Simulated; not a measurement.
# 8 CS2 in a periodic box: molecular dynamics

Purpose: to see how the packed molecules move, order and perhaps react. The start is relaxed first. Runs: 100 steps of 1 fs under a Langevin thermostat at 1000 K; 200 steps of 1 fs under a Langevin thermostat at 1000 K. The molecules were packed at random to 0.972 g/cm³.

All numbers below are computed with an electronic-structure code (DFT PBE, plane waves, PAW, scalar-relativistic, no spin polarisation).

### Step 1. Starting point

The cell holds 24 atoms (C8S16): a = 10.132 Å, b = 10.132 Å, c = 10.132 Å, α = 90.00°, β = 90.00°, γ = 90.00°.

The coordinates stand in the first input below.

### Step 2. Relaxing the start

The input, input.yaml:

```yaml
accuracy: low
crystal:
  lattice:
    - [10.131594, 0.0, 0.0]
    - [0.0, 10.131594, 0.0]
    - [0.0, 0.0, 10.131594]
  atoms:
    - { symbol: S, position: [0.2140612, 0.0414302, 0.6642243] }
    - { symbol: C, position: [0.1504724, 0.0790254, 0.5290024] }
    - { symbol: S, position: [0.0868836, 0.1166206, 0.3937805] }
    - { symbol: S, position: [0.599735, 0.2974521, 0.3343817] }
    - { symbol: C, position: [0.6359057, 0.4440699, 0.3037749] }
    - { symbol: S, position: [0.6720764, 0.5906878, 0.2731682] }
    - { symbol: S, position: [0.3074578, 1.1077958, 0.1404158] }
    - { symbol: C, position: [0.278722, 0.9731423, 0.2095863] }
    - { symbol: S, position: [0.2499861, 0.8384887, 0.2787569] }
    - { symbol: S, position: [0.5367291, 0.379688, 0.7881741] }
    - { symbol: C, position: [0.6531, 0.2838138, 0.7564274] }
    - { symbol: S, position: [0.7694709, 0.1879397, 0.7246806] }
    - { symbol: S, position: [0.8521162, 0.7250343, 0.9378337] }
    - { symbol: C, position: [0.8146214, 0.7185075, 0.7885239] }
    - { symbol: S, position: [0.7771265, 0.7119807, 0.639214] }
    - { symbol: S, position: [0.1372167, 0.3118548, 0.8898356] }
    - { symbol: C, position: [0.1483622, 0.4466244, 0.8159789] }
    - { symbol: S, position: [0.1595077, 0.5813941, 0.7421222] }
    - { symbol: S, position: [0.0893364, 0.5606824, 0.2835876] }
    - { symbol: C, position: [0.2343035, 0.5510658, 0.2322655] }
    - { symbol: S, position: [0.3792706, 0.5414492, 0.1809434] }
    - { symbol: S, position: [0.6135189, 0.1506296, 0.0456005] }
    - { symbol: C, position: [0.6682198, 0.0212974, 0.1090267] }
    - { symbol: S, position: [0.7229207, -0.1080348, 0.1724528] }
basis:
  ecutwfc: 420.0
kpoints:
  mp_grid: { grid: [1, 1, 1] }
hamiltonian:
  xc: pbe
scf:
  occupations: { method: fermi_dirac, width: 0.02 }
  lower_state_search: "off"
relax:
  f_tol: 0.3
  max_steps: 15
  adjacent_minimum: "off"
```

Launch:

```sh
$ dft run input.yaml --threads 1 --pin off --max-ram 3072MiB --backend cpu --events-out ev --progress --plain --runs-dir out
```

What it wrote, shortened:

```text
Warning: RAYON_NUM_THREADS=1 ignored (pool sized by the plan → 1); use --threads N
[...]
Pseudopotentials: kind: paw
Pseudopotential: S, paw, valence charge 6, recommended cutoff 420 eV (normal), S.paw
Pseudopotential: C, paw, valence charge 4, recommended cutoff 420 eV (normal), C.paw
Functional definition: PBE
[...]
Crystal: 24 atoms, lattice volume = 1040.000 Å³
Basis set: ecut = 420 eV, 20341 PW (Γ), exchange–correlation on 144×144×144 points (8 copies of the dense FFT grid, shifted against one another)
Bands: 88, of which v1, the nominal top of the filled ones, is band 64 counted from 1 (63 counted from 0)
Symmetry: 1 space group operations
Space group: P1 (ITA 1), of the structure as read, at distance tolerance 1.0e-4 Å
k-points: 1
[...]
SCF iter   1: F=—  HF=-16432.617460 eV  |F-HF|=—  |Δ(HF+E_count)|=         —  Δρ=2.70e-3  dr2=1.42e-1  ethr=1.77e-3  ⟨swp⟩=10.0  Hψ=436  notcnv=0
[...]
relax step   1: F+E_penalty+E_count = -16432.54940731 eV  Δ(F+E_penalty+E_count) = +0.000e0 eV  max|allowed force component| = 5.261e-1 eV/Å  Δτ_max = 0.0000 Å  (6 SCF iters, dr2 threshold 1.00e-4 eV, accepted)
[...]
relax step   2: F+E_penalty+E_count = -16432.87420464 eV  Δ(F+E_penalty+E_count) = -3.248e-1 eV  max|allowed force component| = 3.590e-1 eV/Å  Δτ_max = 0.1966 Å  (10 SCF iters, accepted)
[...]
relax step   3: F+E_penalty+E_count = -16433.06895728 eV  Δ(F+E_penalty+E_count) = -1.948e-1 eV  max|allowed force component| = 6.303e-1 eV/Å  Δτ_max = 0.1950 Å  (10 SCF iters, accepted)
```

### Step 3. The log goes on: start relaxed

Output, continued:

```text
preconditioner: auto → Resta (q_TF=auto, 1.924 Å⁻¹)  ε∞=2.7  [insulator: Δε(μ)=3.166 eV  Ē_g=10.048 eV  σ=0.020 eV  W_gap=1.00  n_scr=122 (ndim 8)  ℏωp=13.0 eV  f_vac=0.336  D(μ)=0.00/eV (n_scr^D=0)  ε∞_Penn≈2.7]
relax step   4: F+E_penalty+E_count = -16433.20188181 eV  Δ(F+E_penalty+E_count) = -1.329e-1 eV  max|allowed force component| = 3.100e-1 eV/Å  Δτ_max = 0.2000 Å  (6 SCF iters, dr2 threshold 1.00e-4 eV, accepted)
preconditioner: auto → Resta (q_TF=auto, 1.924 Å⁻¹)  ε∞=2.7  [insulator: Δε(μ)=3.253 eV  Ē_g=10.048 eV  σ=0.020 eV  W_gap=1.00  n_scr=122 (ndim 8)  ℏωp=13.0 eV  f_vac=0.331  D(μ)=0.00/eV (n_scr^D=0)  ε∞_Penn≈2.7]
relax step   5: F+E_penalty+E_count = -16433.27885907 eV  Δ(F+E_penalty+E_count) = -7.698e-2 eV  max|allowed force component| = 3.019e-1 eV/Å  Δτ_max = 0.1966 Å  (10 SCF iters, accepted)
preconditioner: auto → Resta (q_TF=auto, 1.924 Å⁻¹)  ε∞=2.7  [insulator: Δε(μ)=3.312 eV  Ē_g=10.043 eV  σ=0.020 eV  W_gap=1.00  n_scr=122 (ndim 8)  ℏωp=13.0 eV  f_vac=0.328  D(μ)=0.00/eV (n_scr^D=0)  ε∞_Penn≈2.7]
relax step   6: F+E_penalty+E_count = -16433.32359779 eV  Δ(F+E_penalty+E_count) = -4.474e-2 eV  max|allowed force component| = 4.049e-1 eV/Å  Δτ_max = 0.1954 Å  (10 SCF iters, accepted)
preconditioner: auto → Resta (q_TF=auto, 1.924 Å⁻¹)  ε∞=2.7  [insulator: Δε(μ)=3.375 eV  Ē_g=10.048 eV  σ=0.020 eV  W_gap=1.00  n_scr=122 (ndim 8)  ℏωp=13.0 eV  f_vac=0.326  D(μ)=0.00/eV (n_scr^D=0)  ε∞_Penn≈2.7]
relax step   7: F+E_penalty+E_count = -16433.36293608 eV  Δ(F+E_penalty+E_count) = -3.934e-2 eV  max|allowed force component| = 2.849e-1 eV/Å  Δτ_max = 0.1949 Å  (6 SCF iters, dr2 threshold 1.00e-4 eV, accepted)
preconditioner: auto → Resta (q_TF=auto, 1.924 Å⁻¹)  ε∞=2.7  [insulator: Δε(μ)=3.363 eV  Ē_g=10.047 eV  σ=0.020 eV  W_gap=1.00  n_scr=122 (ndim 8)  ℏωp=13.0 eV  f_vac=0.326  D(μ)=0.00/eV (n_scr^D=0)  ε∞_Penn≈2.7]
relax step   8: F+E_penalty+E_count = -16433.36294446 eV  Δ(F+E_penalty+E_count) = -8.386e-6 eV  max|allowed force component| = 2.866e-1 eV/Å  Δτ_max = 0.0000 Å  (5 SCF iters, accepted)
preconditioner: auto → Resta (q_TF=auto, 1.924 Å⁻¹)  ε∞=2.7  [insulator: Δε(μ)=3.411 eV  Ē_g=10.050 eV  σ=0.020 eV  W_gap=1.00  n_scr=122 (ndim 8)  ℏωp=13.0 eV  f_vac=0.324  D(μ)=0.00/eV (n_scr^D=0)  ε∞_Penn≈2.7]
relax step   9: F+E_penalty+E_count = -16433.39740227 eV  Δ(F+E_penalty+E_count) = -3.446e-2 eV  max|allowed force component| = 1.622e-1 eV/Å  Δτ_max = 0.1921 Å  (10 SCF iters, accepted)
preconditioner: auto → Resta (q_TF=auto, 1.924 Å⁻¹)  ε∞=2.7  [insulator: Δε(μ)=3.443 eV  Ē_g=10.037 eV  σ=0.020 eV  W_gap=1.00  n_scr=122 (ndim 8)  ℏωp=13.0 eV  f_vac=0.321  D(μ)=0.00/eV (n_scr^D=0)  ε∞_Penn≈2.7]
relax step  10: F+E_penalty+E_count = -16433.42655026 eV  Δ(F+E_penalty+E_count) = -2.915e-2 eV  max|allowed force component| = 2.476e-1 eV/Å  Δτ_max = 0.1940 Å  (10 SCF iters, accepted)
Free energy (F): -16433.426550 eV
Harris-Foulkes:  -16433.426550 eV  (|F-HF|=8.73e-8)
Internal energy: -16433.426550 eV  (E = F + TS)
E sigma→0 (E₀):  -16433.426550 eV
Fermi energy:    -0.687191 eV
--- Per-component energies (eV) ---
  E_band       = -1013.841359
  E_kinetic    = 2368.018514
  E_local      = -6972.193607  (includes V_loc(G=0)·N_el)
  E_nonlocal   = 684.995992
  E_hartree    = 2431.303674
  E_xc         = -1904.150675
  E_vxc        = -1826.762472  (∫ρ·V_xc dr)
  E_paw        = -10397.391417  (= ΣΔE_a)
[...]
  E_vpaw       = -130.505798  (= ΣTr[D̂ρ^β])
  E_aug_tail   = 0.000080  (compensation charges beyond the density's cutoff)
  E_ewald      = -2644.009111
  E_smearing   = -0.000000  (= −TS)
  E_closure    = 0.000000  (closes the sum)
  Σ components = -16433.426550   (vs F -16433.426550, Δ=0.00e0)
--- Forces (eV/Å), atoms counted from 1 ---
  atom   1  S     -0.05706573     0.04938180    -0.06563459
  atom   2  C      0.01872917    -0.00928426     0.00372771
  atom   3  S      0.06522283    -0.04600644     0.08250485
  atom   4  S      0.11826768     0.23900563    -0.10956089
  atom   5  C     -0.01142628     0.00341504    -0.03023366
  atom   6  S     -0.12023828    -0.24621750     0.12939025
  atom   7  S      0.02869904    -0.24757586     0.17985143
  atom   8  C     -0.00676344     0.01372433     0.01328786
  atom   9  S     -0.01624364     0.24206477    -0.20863338
  atom  10  S     -0.00168747    -0.00473082    -0.00531496
  atom  11  C     -0.00878049    -0.00027546     0.02621784
  atom  12  S     -0.00125462    -0.00859270    -0.01769556
  atom  13  S     -0.00207687     0.01322035    -0.01567682
  atom  14  C     -0.00786091    -0.00278921    -0.00447031
  atom  15  S     -0.00116590     0.00249804     0.01681273
  atom  16  S      0.02234369     0.06963838    -0.04787798
  atom  17  C      0.00764931    -0.00883883     0.00678464
  atom  18  S     -0.02633516    -0.04750402     0.03039762
  atom  19  S      0.08882750     0.00090510    -0.07839294
  atom  20  C     -0.00928372     0.00850789     0.01174543
  atom  21  S     -0.08866705     0.00388917     0.05865505
  atom  22  S      0.12227327    -0.20076398     0.21850365
  atom  23  C     -0.00645861     0.00273495     0.03350981
  atom  24  S     -0.10665805     0.17368607    -0.22793894
  max |Σ_I F_I| component: 9.24e-5 eV/Å
--- Relaxed structure (10 steps of the walk, 10 accepted, 0 SCFs on fresh bases) ---
  F+E_penalty+E_count = -16433.42655026 eV   max|allowed force component| = 2.476e-1 eV/Å
  atoms:
    - { symbol: S, position: [0.23032816073156723, 0.0011371016905000154, 0.6824566447992911] }
    - { symbol: C, position: [0.145527407003607, 0.0725201103170873, 0.574841904368435] }
    - { symbol: S, position: [0.061171717227640136, 0.14420332729426336, 0.46743933618322736] }
    - { symbol: S, position: [0.560915270011478, 0.2989905476368367, 0.37772659106279494] }
    - { symbol: C, position: [0.6259860197091575, 0.4212703310424912, 0.3094221779132294] }
    - { symbol: S, position: [0.6909261520634526, 0.5436449094848114, 0.2399385509536813] }
    - { symbol: S, position: [0.2632079344181618, 1.1160041391365054, 0.08440622489933174] }
    - { symbol: C, position: [0.283234114493716, 0.9959014429154337, 0.18003144612073882] }
    - { symbol: S, position: [0.3032374441546163, 0.876149616660673, 0.27587954640100626] }
    - { symbol: S, position: [0.5328874681164365, 0.38826865856746584, 0.778638617238953] }
    - { symbol: C, position: [0.6488770865250738, 0.294982883039144, 0.7385550365894894] }
    - { symbol: S, position: [0.764668090961444, 0.2016122744213771, 0.698409751786454] }
    - { symbol: S, position: [0.8674350539604355, 0.7195056304745409, 0.9156308961490394] }
    - { symbol: C, position: [0.8023693284402709, 0.7293252508351619, 0.7763364853979161] }
    - { symbol: S, position: [0.7372274517333465, 0.7387561660870462, 0.636860606169874] }
    - { symbol: S, position: [0.07703240762098926, 0.35260629974924623, 0.8461615928126518] }
    - { symbol: C, position: [0.14441931866978092, 0.47150581213280207, 0.7747527890391047] }
    - { symbol: S, position: [0.21128170241068026, 0.590562586084894, 0.7028258538678228] }
    - { symbol: S, position: [0.07228201781725255, 0.5082451974919814, 0.327405144838912] }
    - { symbol: C, position: [0.19204144555728078, 0.5140834955659727, 0.2300983549730429] }
    - { symbol: S, position: [0.3124262859188236, 0.5214316755335526, 0.1338336794656365] }
    - { symbol: S, position: [0.67979515737857, 0.10550207452823068, 0.04952918855708479] }
    - { symbol: C, position: [0.7410998610992925, 0.017096876273254336, 0.1604165273057403] }
    - { symbol: S, position: [0.802743903976926, -0.07066670696327221, 0.27216095310654165] }
```

Run time: 70 s. Hardware: 1 thread of Arm Neoverse V1, shared host; peak memory 0.71 GiB.

Step by step:

```tsv
step	energy from step 1 (eV/cell)	largest force component (eV/Å)
1	0.0000	0.5261
2	-0.3248	0.3590
3	-0.5196	0.6303
4	-0.6525	0.3100
5	-0.7295	0.3019
6	-0.7742	0.4049
7	-0.8135	0.2849
8	-0.8135	0.2866
9	-0.8480	0.1622
10	-0.8771	0.2476
```

Step 1 is the start. Step 8 solves the same geometry again.

The atom that moved most is S24, by 1.35 Å.

### Step 4. Run 1

100 steps of 1 fs under a Langevin thermostat at 1000 K, from the relaxed start.

The input, input.yaml:

```yaml
accuracy: low
crystal:
  lattice:
    - [10.131594, 0.0, 0.0]
    - [0.0, 10.131594, 0.0]
    - [0.0, 0.0, 10.131594]
  atoms:
    - { symbol: S, position: [0.23032816, 0.0011371, 0.68245664] }
    - { symbol: C, position: [0.14552741, 0.07252011, 0.5748419] }
    - { symbol: S, position: [0.06117172, 0.14420333, 0.46743934] }
    - { symbol: S, position: [0.56091527, 0.29899055, 0.37772659] }
    - { symbol: C, position: [0.62598602, 0.42127033, 0.30942218] }
    - { symbol: S, position: [0.69092615, 0.54364491, 0.23993855] }
    - { symbol: S, position: [0.26320793, 1.11600414, 0.08440622] }
    - { symbol: C, position: [0.28323411, 0.99590144, 0.18003145] }
    - { symbol: S, position: [0.30323744, 0.87614962, 0.27587955] }
    - { symbol: S, position: [0.53288747, 0.38826866, 0.77863862] }
    - { symbol: C, position: [0.64887709, 0.29498288, 0.73855504] }
    - { symbol: S, position: [0.76466809, 0.20161227, 0.69840975] }
    - { symbol: S, position: [0.86743505, 0.71950563, 0.9156309] }
    - { symbol: C, position: [0.80236933, 0.72932525, 0.77633649] }
    - { symbol: S, position: [0.73722745, 0.73875617, 0.63686061] }
    - { symbol: S, position: [0.07703241, 0.3526063, 0.84616159] }
    - { symbol: C, position: [0.14441932, 0.47150581, 0.77475279] }
    - { symbol: S, position: [0.2112817, 0.59056259, 0.70282585] }
    - { symbol: S, position: [0.07228202, 0.5082452, 0.32740514] }
    - { symbol: C, position: [0.19204145, 0.5140835, 0.23009835] }
    - { symbol: S, position: [0.31242629, 0.52143168, 0.13383368] }
    - { symbol: S, position: [0.67979516, 0.10550207, 0.04952919] }
    - { symbol: C, position: [0.74109986, 0.01709688, 0.16041653] }
    - { symbol: S, position: [0.8027439, -0.07066671, 0.27216095] }
basis:
  ecutwfc: 420.0
kpoints:
  mp_grid: { grid: [1, 1, 1] }
hamiltonian:
  xc: pbe
scf:
  occupations: { method: fermi_dirac, width: 0.02 }
  lower_state_search: "off"
md:
  timestep: 1
  n_steps: 100
  ensemble: nvt_langevin
  temperature: 1000.0
  initial_velocities: maxwell_boltzmann
  seed: 205090
  friction: 0.02
```

Launch:

```sh
$ dft run input.yaml --threads 1 --pin off --max-ram 3072MiB --backend cpu --events-out ev --progress --plain --runs-dir out
```

What it wrote, shortened:

```text
Warning: md: disabling space-group detection — thermal motion breaks the input geometry's symmetry, so no spatial operation reduces the k-mesh or symmetrises the density; time reversal is kept, so that k and −k are solved as one point where they differ and the mesh holds both, and exact [...]
Warning: RAYON_NUM_THREADS=1 ignored (pool sized by the plan → 1); use --threads N
[...]
Pseudopotentials: kind: paw
Pseudopotential: S, paw, valence charge 6, recommended cutoff 420 eV (normal), S.paw
Pseudopotential: C, paw, valence charge 4, recommended cutoff 420 eV (normal), C.paw
Functional definition: PBE
[...]
Crystal: 24 atoms, lattice volume = 1040.000 Å³
Basis set: ecut = 420 eV, 20341 PW (Γ), exchange–correlation on 144×144×144 points (8 copies of the dense FFT grid, shifted against one another)
Bands: 88, of which v1, the nominal top of the filled ones, is band 64 counted from 1 (63 counted from 0)
Symmetry: 1 space group operations
k-points: 1
[...]
SCF iter   1: F=—  HF=-16433.489112 eV  |F-HF|=—  |Δ(HF+E_count)|=         —  Δρ=2.77e-3  dr2=1.32e-1  ethr=1.77e-3  ⟨swp⟩=10.0  Hψ=442  notcnv=0
[...]
md step     0: t =     0.00 fs  T =   958.3 K  F+E_penalty+E_count = -16433.42655036 eV  E_kin = 2.972980 eV  (11 SCF iters)
[...]
md step     2: t =     2.00 fs  T =   841.3 K  F+E_penalty+E_count = -16433.22985539 eV  E_kin = 2.609841 eV  (9 SCF iters)
[...]
md step     4: t =     4.00 fs  T =   785.2 K  F+E_penalty+E_count = -16432.82020959 eV  E_kin = 2.435816 eV  (9 SCF iters)
[...]
md step     6: t =     6.00 fs  T =   663.0 K  F+E_penalty+E_count = -16432.49127813 eV  E_kin = 2.056834 eV  (7 SCF iters)
[...]
md step     8: t =     8.00 fs  T =   675.8 K  F+E_penalty+E_count = -16432.38221284 eV  E_kin = 2.096438 eV  (8 SCF iters)
md step     9: t =     9.00 fs  T =   702.7 K  F+E_penalty+E_count = -16432.36758040 eV  E_kin = 2.180008 eV  (8 SCF iters)
```

### Step 5. More of the same log: dynamics from the start

Output, continued, shortened:

```text
md step    10: t =    10.00 fs  T =   715.5 K  F+E_penalty+E_count = -16432.35870118 eV  E_kin = 2.219633 eV  (10 SCF iters)
[...]
md step    24: t =    24.00 fs  T =   825.7 K  F+E_penalty+E_count = -16432.34278005 eV  E_kin = 2.561527 eV  (8 SCF iters)
[...]
md step    38: t =    38.00 fs  T =  1172.7 K  F+E_penalty+E_count = -16432.67155955 eV  E_kin = 3.637921 eV  (8 SCF iters)
[...]
md step    52: t =    52.00 fs  T =   763.7 K  F+E_penalty+E_count = -16432.32215143 eV  E_kin = 2.369090 eV  (8 SCF iters)
[...]
md step    66: t =    66.00 fs  T =   593.1 K  F+E_penalty+E_count = -16431.79251888 eV  E_kin = 1.840073 eV  (8 SCF iters)
[...]
md step   100: t =   100.00 fs  T =   763.2 K  F+E_penalty+E_count = -16431.82442030 eV  E_kin = 2.367756 eV  (9 SCF iters)
NSCF: frozen V_eff on 1 k-points
[...]
SCF converged after 9 iterations
Free energy (F): -16431.824420 eV
[...]
E sigma→0 (E₀):  -16431.824420 eV
Fermi energy:    -0.767707 eV
[...]
--- Forces (eV/Å), atoms counted from 1 ---
  atom   1  S      0.33007775     0.30135143     0.05663033
  atom   2  C     -1.21992132    -0.34105333    -0.59915538
  atom   3  S      0.90545356     0.06936921     0.59820738
  atom   4  S     -0.07229481     0.47681953     0.04116502
  atom   5  C     -0.27755726    -1.56912216     0.33342628
  atom   6  S      0.42909213     1.01076281    -0.24767284
  atom   7  S     -0.57461355     2.42799036    -2.44543414
  atom   8  C      0.78701320    -2.21462766     2.72664098
[...]
--- Band table (eV) ---
[...]
--- MD trajectory: 100 steps, t = 0.0 → 100.0 fs ---
  final state: T = 763.2 K   F+E_penalty+E_count = -16431.82442030 eV   E_kin = 2.367756 eV
```

Wall time 12 min (1 thread of Arm Neoverse V1, shared host); peak memory 0.76 GiB.

### Step 6. Frames and traces

One step in 6; energies are changes from step 0; msd is the mean square displacement from the start, the centre of mass held:

```tsv
time (fs)	T (K)	potential energy change (meV/atom)	msd S (Å²)	msd C (Å²)
0.0	958	0.0	0.000	0.000
6.0	663	39.0	0.002	0.006
12.0	698	47.0	0.008	0.012
18.0	593	68.8	0.014	0.019
24.0	826	45.2	0.022	0.023
30.0	875	35.9	0.031	0.034
36.0	1068	34.4	0.043	0.043
42.0	948	58.6	0.061	0.055
48.0	921	37.5	0.078	0.075
54.0	772	47.0	0.095	0.092
60.0	830	54.1	0.116	0.093
66.0	593	68.1	0.136	0.088
72.0	758	49.6	0.155	0.088
78.0	871	27.8	0.173	0.093
84.0	825	29.5	0.191	0.090
90.0	831	53.1	0.210	0.095
96.0	856	63.6	0.229	0.126
100.0	763	66.8	0.244	0.141
```

time (fs), T (K) and a bar:
```
      0.0        958 ######################
      4.0        785 #############
      9.0        703 ########
     13.0        646 #####
     17.0        558 
     22.0        726 #########
     26.0        963 ######################
     30.0        875 ##################
     35.0        964 #######################
     39.0       1099 ##############################
     43.0        876 ##################
     48.0        921 ####################
     52.0        764 ###########
     57.0        842 ################
     61.0        740 ##########
     65.0        657 #####
     70.0        794 #############
     74.0        830 ###############
     78.0        871 #################
     83.0        818 ##############
     87.0        818 ##############
     91.0        865 #################
     96.0        856 #################
    100.0        763 ###########
```

Pair distribution over the second half of the run:

```tsv
r (Å)	g S–S	g S–C	g C–C
0.68	0.00	0.00	0.00
0.84	0.00	0.00	0.00
1.00	0.00	0.00	0.00
1.16	0.00	0.00	0.00
1.32	0.00	0.00	0.00
1.48	0.00	12.26	0.00
1.64	0.00	14.09	0.00
1.80	0.00	0.00	0.00
1.96	0.00	0.00	0.00
2.12	0.00	0.00	0.00
2.28	0.00	0.00	0.00
2.44	0.00	0.00	0.00
2.60	0.00	0.00	0.00
2.76	0.00	0.00	0.00
2.92	0.23	0.00	0.00
3.08	2.24	0.00	0.00
3.24	1.08	0.00	0.00
3.40	0.27	0.03	0.00
3.56	0.08	0.34	0.00
3.72	0.43	0.61	0.11
3.88	1.63	0.91	0.59
4.04	1.99	0.80	0.66
4.20	1.87	1.24	1.57
4.36	1.38	0.78	1.58
4.52	1.64	1.18	1.16
4.68	1.04	1.41	1.75
4.84	0.94	1.39	1.70
5.00	1.12	1.15	0.82
```

First peaks of g(r) (not always the tallest), and, where a minimum follows, the mean number of second-named atoms round a first-named one up to the next minimum:

```tsv
pair	peak (Å)	height	minimum (Å)	neighbours
S–S	3.08	2.2	3.56	1.1
S–C	1.56	22.1	1.80	1.0
C–C	4.28	2.1	-	-
```

(Part 1 of 2 ends here.)
